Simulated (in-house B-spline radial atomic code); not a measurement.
# Fm²⁰⁺: RPA and G0W0 on different mean-field starts

Aim: see how far the highest quasi-particle level and the RPA correlation energy of Fm²⁰⁺ depend on the orbitals that they are built on.

The numbers are computed with an in-house B-spline radial atomic code, version 1 (RPA, second order, AC-SOSEX and G0W0 (contour deformation) on a scalar-relativistic mean field, all electrons; no spin-orbit coupling, Breit or QED terms, no two-electron picture change), except any that are marked as measured or tabulated.

## (1) The atom as given

| Property | Result |
| --- | --- |
| element | fermium (Z = 100) |
| charge | +20 |
| electrons | 80 |
| configuration | [Xe] 4f14 5d10 6s2 |
| next ion, run as well | [Xe] 4f14 5d10 6s1 |
| Hamiltonian | scalar-relativistic (spin-free one-electron X2C), finite nucleus |
| starts | Hartree-Fock, PBE, CAM-B3LYP, exchange-only LDA, ωB97X |

The outer shells:

Fm20+
```
[Xe] core
4f [↑↓][↑↓][↑↓][↑↓][↑↓][↑↓][↑↓]
5d [↑↓][↑↓][↑↓][↑↓][↑↓]
6s [↑↓]
```

## (2) Hartree-Fock start

Input settings:

```ini
Z = 100
electrons = 80.0
configuration = [Xe] 4f14 5d10 6s2
hamiltonian = x2c
method = hf
lmax = 9
rms_radius = 5.885171946257791
spin_polarised = False
box_radius = 4.08
intervals = 62
```

The run is started by

```
python run_gw.py task.json out
```

The settings of every run stand in task.json; they run in order.

From the run's result record (rounded, not every field):

```text
status: converged
energies [hartree]:
  mean_field: -34606.39787
  exx_total: -34606.39787
  exchange: -543.1855686
  rpa: -7.4533316
  rpa_summed: -7.2315279
  direct_second_order: -8.1047948
  second_order_exchange: 2.0198423
  sosex: 1.948108
rpa_by_multipole [hartree]: [-1.41797, -2.48894, -1.22069, -0.862898, -0.51544, -0.343267, -0.201024, -0.108611, -0.0474874, -0.0183583, -0.00551238, -0.0011973, -0.000130734]
polarisability [bohr^3: independent particles, RPA]: [0.872548, 0.554543]
gap [hartree]: 1.621764
levels [hartree]:
  - {"name": "6s", "occ": 1, "e": -15.82673, "sx": -1.549659, "vxc": -1.549659, "sc": -0.1248235, "z": 0.9881525, "qp": -15.95352, "tail": -0.001966551}
  - {"name": "5f", "occ": 0, "e": -14.20497, "sx": -1.280467, "vxc": -1.280467, "sc": -0.1194863, "z": 0.9875461, "qp": -14.32981, "tail": -0.00534935}
ion_energies [hartree]:
  mean_field: -34590.5839
  exx_total: -34590.5839
  exchange: -542.3346002
  rpa: -7.3260969
  rpa_summed: -7.1057968
  direct_second_order: -7.9300575
  second_order_exchange: 1.9915067
  sosex: 1.9250678
```

Run time: 19 s. Hardware: 1 thread of Arm Neoverse N1, shared host; peak memory 0.18 GiB.

In the record, exx_total is the Hartree-Fock functional on the start's orbitals, rpa_summed the RPA energy up to lmax and rpa the same with the tail beyond it, gap the smallest same-spin excitation energy of the start. For a level, e is the start's value, sx and sc the exchange and correlation self-energies, vxc the start's own term, z the quasi-particle weight, and qp = e + sx − vxc + sc + tail. Deeper levels of weight under 0.85 meet poles of the self-energy and are not shown.

Highest level 6s: -430.67 eV in the start, -434.12 eV after G0W0, weight 0.99.

The largest part of the RPA energy comes from multipole 1 (34 % of the sum).

## (3) PBE start

Settings: those of step 2 with these lines changed.

```diff
@@ -4,3 +4,3 @@
 hamiltonian = x2c
-method = hf
+method = pbe,pbe
 lmax = 9
```

Main fields:

```text
status: converged
energies [hartree]:
  mean_field: -34615.96679
  exx_total: -34606.32957
  exchange: -543.0923094
  rpa: -7.8048355
  rpa_summed: -7.579669
  direct_second_order: -8.5886296
  second_order_exchange: 2.121356
  sosex: 2.0337938
rpa_by_multipole [hartree]: [-1.48815, -2.62805, -1.27644, -0.905176, -0.534958, -0.355402, -0.206511, -0.11104, -0.0483595, -0.018656, -0.00558767, -0.00121172, -0.000131663]
polarisability [bohr^3: independent particles, RPA]: [1.09296, 0.637325]
gap [hartree]: 0.75869
levels [hartree]:
  - {"name": "6s", "occ": 1, "e": -15.61068, "sx": -1.569307, "vxc": -1.35516, "sc": -0.1395544, "z": 0.9827629, "qp": -15.9664, "tail": -0.002025921}
  - {"name": "5d", "occ": 1, "e": -20.43195, "sx": -3.021295, "vxc": -2.396048, "sc": -0.01343549, "z": 0.9794787, "qp": -21.07562, "tail": -0.004990272}
  - {"name": "5f", "occ": 0, "e": -14.85199, "sx": -1.332694, "vxc": -1.995143, "sc": -0.1372024, "z": 0.9833297, "qp": -14.33234, "tail": -0.005598645}
ion_energies [hartree]:
  mean_field: -34599.96547
  exx_total: -34590.51432
  exchange: -542.2275329
  rpa: -7.6592112
  rpa_summed: -7.4356244
  direct_second_order: -8.376606
  second_order_exchange: 2.0859628
  sosex: 2.0065855
```

It took 20 s on 1 thread of Arm Neoverse N1, shared host; peak memory 0.18 GiB.

The 6s level moves from -424.79 to -434.47 eV (weight 0.98).

## (4) CAM-B3LYP start

Settings: those of step 3 with these lines changed.

```diff
@@ -4,3 +4,3 @@
 hamiltonian = x2c
-method = pbe,pbe
+method = camb3lyp
 lmax = 9
```

Main fields:

```text
status: converged
energies [hartree]:
  mean_field: -34616.88638
  exx_total: -34606.35018
  exchange: -543.1177197
  rpa: -7.708121
  rpa_summed: -7.4837816
  direct_second_order: -8.4486658
  second_order_exchange: 2.0911722
  sosex: 2.0092571
rpa_by_multipole [hartree]: [-1.47213, -2.58644, -1.26159, -0.89241, -0.529877, -0.352154, -0.205116, -0.110431, -0.0481444, -0.018582, -0.00556915, -0.00120804, -0.000131421]
polarisability [bohr^3: independent particles, RPA]: [0.994398, 0.600365]
gap [hartree]: 1.097846
levels [hartree]:
  - {"name": "6s", "occ": 1, "e": -15.75103, "sx": -1.564158, "vxc": -1.488632, "sc": -0.134204, "z": 0.9851961, "qp": -15.96278, "tail": -0.002011677}
  - {"name": "5d", "occ": 1, "e": -20.63774, "sx": -3.018145, "vxc": -2.595161, "sc": -0.01795396, "z": 0.975841, "qp": -21.08362, "tail": -0.004940476}
  - {"name": "5f", "occ": 0, "e": -14.65319, "sx": -1.320525, "vxc": -1.778021, "sc": -0.1318794, "z": 0.9848831, "qp": -14.33311, "tail": -0.005535847}
ion_energies [hartree]:
  mean_field: -34600.89956
  exx_total: -34590.53508
  exchange: -542.2543022
  rpa: -7.5703943
  rpa_summed: -7.3476183
  direct_second_order: -8.252676
  second_order_exchange: 2.0590188
  sosex: 1.9838977
```

Wall time 22 s (1 thread of Arm Neoverse N1, shared host); peak memory 0.19 GiB.

G0W0 moves 6s down by 5.76 eV, to -434.37 eV.

## (5) Exchange-only LDA start

Settings: those of step 4 with these lines changed.

```diff
@@ -4,3 +4,3 @@
 hamiltonian = x2c
-method = camb3lyp
+method = lda,
 lmax = 9
```

Main fields:

```text
status: converged
energies [hartree]:
  mean_field: -34586.38156
  exx_total: -34606.31588
  exchange: -542.8184693
  rpa: -7.8081835
  rpa_summed: -7.5831301
  direct_second_order: -8.5939294
  second_order_exchange: 2.1217303
  sosex: 2.0340125
rpa_by_multipole [hartree]: [-1.49158, -2.62869, -1.27657, -0.904882, -0.534864, -0.355244, -0.206415, -0.110979, -0.0483368, -0.0186471, -0.0055843, -0.00121076, -0.00013156]
polarisability [bohr^3: independent particles, RPA]: [1.09552, 0.638152]
gap [hartree]: 0.7879263
levels [hartree]:
  - {"name": "6s", "occ": 1, "e": -15.56853, "sx": -1.569774, "vxc": -1.307227, "sc": -0.138575, "z": 0.9831417, "qp": -15.97168, "tail": -0.002027925}
  - {"name": "5d", "occ": 1, "e": -20.34535, "sx": -3.019377, "vxc": -2.297162, "sc": -0.0116012, "z": 0.979481, "qp": -21.08415, "tail": -0.004979437}
  - {"name": "5f", "occ": 0, "e": -14.78061, "sx": -1.329583, "vxc": -1.910607, "sc": -0.1358748, "z": 0.9834458, "qp": -14.34104, "tail": -0.005581529}
ion_energies [hartree]:
  mean_field: -34570.42868
  exx_total: -34590.50013
  exchange: -541.952703
  rpa: -7.6627259
  rpa_summed: -7.4392555
  direct_second_order: -8.3820483
  second_order_exchange: 2.0863394
  sosex: 2.0068019
```

Wall time 20 s (1 thread of Arm Neoverse N1, shared host); peak memory 0.19 GiB.

G0W0 moves 6s down by 11.0 eV, to -434.61 eV.

## (6) ωB97X start

Settings: those of step 5 with these lines changed.

```diff
@@ -4,3 +4,3 @@
 hamiltonian = x2c
-method = lda,
+method = wb97x
 lmax = 9
```

Main fields:

```text
status: converged
energies [hartree]:
  mean_field: -34617.52629
  exx_total: -34606.33649
  exchange: -543.1386051
  rpa: -7.7041801
  rpa_summed: -7.4797562
  direct_second_order: -8.4404959
  second_order_exchange: 2.0893211
  sosex: 2.0080493
rpa_by_multipole [hartree]: [-1.47169, -2.58323, -1.26121, -0.892106, -0.529986, -0.352206, -0.205188, -0.110478, -0.0481667, -0.0185927, -0.0055703, -0.00120834, -0.000131434]
polarisability [bohr^3: independent particles, RPA]: [0.953604, 0.578942]
gap [hartree]: 1.144548
levels [hartree]:
  - {"name": "6s", "occ": 1, "e": -15.76587, "sx": -1.577549, "vxc": -1.522833, "sc": -0.1339529, "z": 0.9856471, "qp": -15.95657, "tail": -0.002034016}
  - {"name": "5d", "occ": 1, "e": -20.6817, "sx": -3.019661, "vxc": -2.649386, "sc": -0.02169298, "z": 0.9624007, "qp": -21.07854, "tail": -0.004877515}
  - {"name": "5f", "occ": 0, "e": -14.62132, "sx": -1.326798, "vxc": -1.762328, "sc": -0.1313312, "z": 0.985174, "qp": -14.32268, "tail": -0.005562193}
ion_energies [hartree]:
  mean_field: -34601.59082
  exx_total: -34590.52234
  exchange: -542.2837035
  rpa: -7.5673221
  rpa_summed: -7.344436
  direct_second_order: -8.2465204
  second_order_exchange: 2.0577378
  sosex: 1.983033
```

It took 21 s on 1 thread of Arm Neoverse N1, shared host; peak memory 0.19 GiB.

Highest level 6s: -429.01 eV in the start, -434.20 eV after G0W0, weight 0.99.

## (7) All runs in one table

```
            start  level  mean field (eV)  G0W0 (eV)  weight  RPA (hartree)  RPA+SOSEX (hartree)  α, direct RPA (bohr³)  time  miss (eV)
     Hartree-Fock     6s          -430.67    -434.12   0.988       -7.45333             -5.50522                 0.5545  19 s      +4.12
              PBE     6s          -424.79    -434.47   0.983       -7.80484             -5.77104                 0.6373  20 s      +4.47
        CAM-B3LYP     6s          -428.61    -434.37   0.985       -7.70812             -5.69886                 0.6004  22 s      +4.37
exchange-only LDA     6s          -423.64    -434.61   0.983       -7.80818             -5.77417                 0.6382  20 s      +4.61
            ωB97X     6s          -429.01    -434.20   0.986       -7.70418             -5.69613                 0.5789  21 s      +4.20
```

The miss is the G0W0 removal energy (the level with its sign changed) less the tabulated theoretical ionisation energy, 430.00 ± 4 eV. Times are single runs on a shared host.

Removal energy from total energies of the two species (eV):

```
            start  mean field  HF functional    RPA  RPA+SOSEX  second order
     Hartree-Fock       430.3          430.3  433.8      433.2         434.3
              PBE       435.4          430.4  434.3      433.6         435.2
        CAM-B3LYP       435.0          430.4  434.1      433.4         434.8
exchange-only LDA       434.1          430.4  434.3      433.6         435.2
            ωB97X       433.6          430.3  434.0      433.4         434.7
```

## (8) Outcome

| quantity | value |
| --- | --- |
| highest level, mean field (range over the runs) | -430.67 to -423.64 eV |
| highest level, G0W0 (range over the runs) | -434.61 to -434.12 eV |
| RPA correlation energy | -7.808 to -7.453 hartree |
| RPA+SOSEX | -5.7742 to -5.5052 hartree |
| tabulated theoretical ionisation energy (6s shell) | 430.00 ± 4 eV (NIST Atomic Spectra Database, ionization energies) |
| G0W0 removal energy less that value | +4.12 to +4.61 eV |

Across the starts the mean-field level varies by 7.03 eV and the G0W0 level by 0.49 eV (7.0 % as much). On the semilocal starts the correction is downwards, 9.7 to 11 eV, since their self-interaction lifts occupied levels. RPA gives the most correlation on exchange-only LDA and the least on Hartree-Fock (4.5 % apart); over the runs it loosely follows the gap of the start, as smaller excitation energies give more correlation. All runs miss the tabulated theoretical ionisation energy, 430.00 ± 4 eV, by about +4.37 eV (+1.0 %), far more than they differ among themselves. The tabulated value's own uncertainty covers most of the miss, so the miss is not established. Read as a removal energy, the bare PBE level is off by -5.21 eV (-1.2 %) and the nearest bare level, Hartree-Fock's, by +0.667 eV. As differences of total energies the mean miss over the starts is 3.7 eV for mean field, 4.1 eV for RPA, 3.4 eV for RPA+SOSEX. The reference's uncertainty exceeds the spread between them.
